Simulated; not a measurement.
The system is WAu.

```xyz
2
Lattice="0.0000 2.7480 2.7480 2.7480 0.0000 2.7480 2.7480 2.7480 0.0000" Properties=species:S:1:pos:R:3 pbc="T T T"
W     0.0000    0.0000    0.0000
Au    4.1220    4.1220    4.1220
```

The cell was built by a generator and needn't be a form met in nature.

| Property | Result |
| --- | --- |
| Program | unnamed code |
| Task | relaxation of cell and atoms |
| Functional | HSE03 |
| Potentials or basis | built-in PAW |
| Cutoff | 420 eV (not typed: the program's choice for these potentials) |
| k mesh | 4 × 4 × 4 |
| Occupations | fermi-dirac, width 0.05 eV |
| Spin | no spin polarisation |

At the start: volume 20.75 Å³/atom.

Q: How do energy, volume and symmetry change on relaxing?

A: It ends after 5 steps and the volume is 24.00 Å³/atom (+15.7 %); space group F-43m (No. 216, to 0.05 Å).

The path:
```
step  energy change (eV)  largest force (eV/Å)  volume (Å³)
   1              0.0000                0.0000        41.50
   2             -0.5016                0.0000        47.87
   3             -0.5017                0.0000        47.97
   4             -0.5017                0.0000        48.00
   5             -0.5054                0.0000        48.00
```

Final structure:
```
W Au
1.0
     0.00000    2.88448    2.88448
     2.88448    0.00000    2.88448
     2.88448    2.88448    0.00000
W Au
1 1
Direct
  0.00000 0.00000 0.00000
  0.75000 0.75000 0.75000
```

Caveat: the k mesh is coarse (spacing up to 0.50 Å⁻¹), so the values aren't converged, least of all with exact exchange; the volume moved by over 15 %; the plane-wave basis is chosen anew once the cell has moved, so the energies of steps on either side of that aren't comparable; the PAW data sets come from PBE, with cores solved anew for the run's functional, which leaves a small shift of forces and pressure.

The HSE03 cell relaxation behind this (2 atoms in its input) took 47 s of wall time on one NVIDIA H100 GPU, with 2 threads of AMD EPYC 7R13 (Zen 3). The host was shared with other jobs. The program was a development build.
